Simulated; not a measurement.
**SrPb: a trial structure relaxed**

Where does SrPb go from the start given, nickel arsenide type (P6_3/mmc, No. 194)?

Computed with an electronic-structure code (DFT r2SCAN, scalar-relativistic, plane waves, PAW, unless a step's input says otherwise).

## Step 1: The system as given

It takes space group P6_3/mmc (No. 194, hexagonal). The conventional cell has a = 4.803 Å, b = 4.803 Å, c = 6.862 Å, α = 90.00°, β = 90.00°, γ = 120.00°. Sr (site symmetry -3m) is surrounded by 6 Pb at 3.26 Å and 2 Sr at 3.43 Å. Pb (site symmetry -6m2) is surrounded by 6 Sr at 3.26 Å.

Structure file:

```
Sr Pb
1.0
     4.80309    0.00000    0.00000
    -2.40155    4.15960    0.00000
     0.00000    0.00000    6.86156
Sr Pb
2 2
Direct
  0.00000 0.00000 0.00000
  0.00000 0.00000 0.50000
  0.33333 0.66667 0.25000
  0.66667 0.33333 0.75000
```

## Step 2: A first look at the start

input.yaml reads:

```yaml
crystal:
  lattice:
    - [4.8030933985, 0.0, 0.0]
    - [-2.4015466992, 4.1596008998, 0.0]
    - [0.0, 0.0, 6.8615625732]
  atoms:
    - { symbol: Sr, position: [0.0, 0.0, 0.0] }
    - { symbol: Sr, position: [0.0, 0.0, 0.5] }
    - { symbol: Pb, position: [0.3333333333, 0.6666666667, 0.25] }
    - { symbol: Pb, position: [0.6666666667, 0.3333333333, 0.75] }
basis:
  ecutwfc: 500
kpoints:
  mp_grid: { grid: [6, 6, 4] }
hamiltonian:
  xc: r2scan
scf:
  occupations: { method: gaussian, width: 0.1 }
  lower_state_search: "off"
output:
  forces: true
  stress: true
  eigenvalues: true
```

The run is started by

```
dft run input.yaml --threads 1 --pin off --max-ram 2560MiB --backend cpu --events-out ev --progress --plain --runs-dir out
```

The program printed (excerpt; [...] marks lines left out):

```text
Warning: RAYON_NUM_THREADS=1 ignored (pool sized by the plan → 1); use --threads N
[...]
Pseudopotentials: kind: paw
Pseudopotential: Sr, paw, valence charge 10, recommended cutoff 500 eV (meta_gga), Sr.paw
Pseudopotential: Pb, paw, valence charge 14, recommended cutoff 500 eV (meta_gga), Pb.paw
Functional definition: r2SCAN
[...]
Crystal: 4 atoms, lattice volume = 137.087 Å³
Basis set: ecut = 500 eV, 3499 PW (Γ), exchange–correlation on 144×144×216 points (64 copies of the dense FFT grid, shifted against one another)
Bands: 29, of which v1, the nominal top of the filled ones, is band 24 counted from 1 (23 counted from 0)
Symmetry: 24 space group operations
[...]
SCF converged after 8 iterations
Free energy (F): -30951.947863 eV
[...]
E sigma→0 (E₀):  -30951.935349 eV
Entropy (-TS):   -0.025027 eV (-6.257 meV/atom)
Fermi energy:    8.458761 eV
[...]
--- Forces (eV/Å), atoms counted from 1 ---
  atom   1  Sr    -0.00000000     0.00000000     0.00000000
  atom   2  Sr     0.00000000     0.00000000     0.00000000
  atom   3  Pb    -0.00000000    -0.00000000     0.00000000
  atom   4  Pb     0.00000000     0.00000000     0.00000000
[...]
--- Stress (GPa, compression-positive) ---
        5.730894       0.000000       0.000000
       -0.000000       5.730894       0.000000
        0.000000       0.000000       7.059997
  P = ⅓ Tr σ = 6.1739 GPa (61.739 kbar)
--- Band table (eV; the first three rows and the last of 21) ---
[...]
```

Wall time 33 s (1 thread of AMD EPYC (Zen 3), shared host); peak memory 0.72 GiB.

Read-out: pressure 6.2 GPa, largest force 0.00 eV/Å, gap on this mesh none (metal). Stress or forces are large, so a loose relaxation on a coarse mesh comes first.

(Part 1 of 3 ends here.)
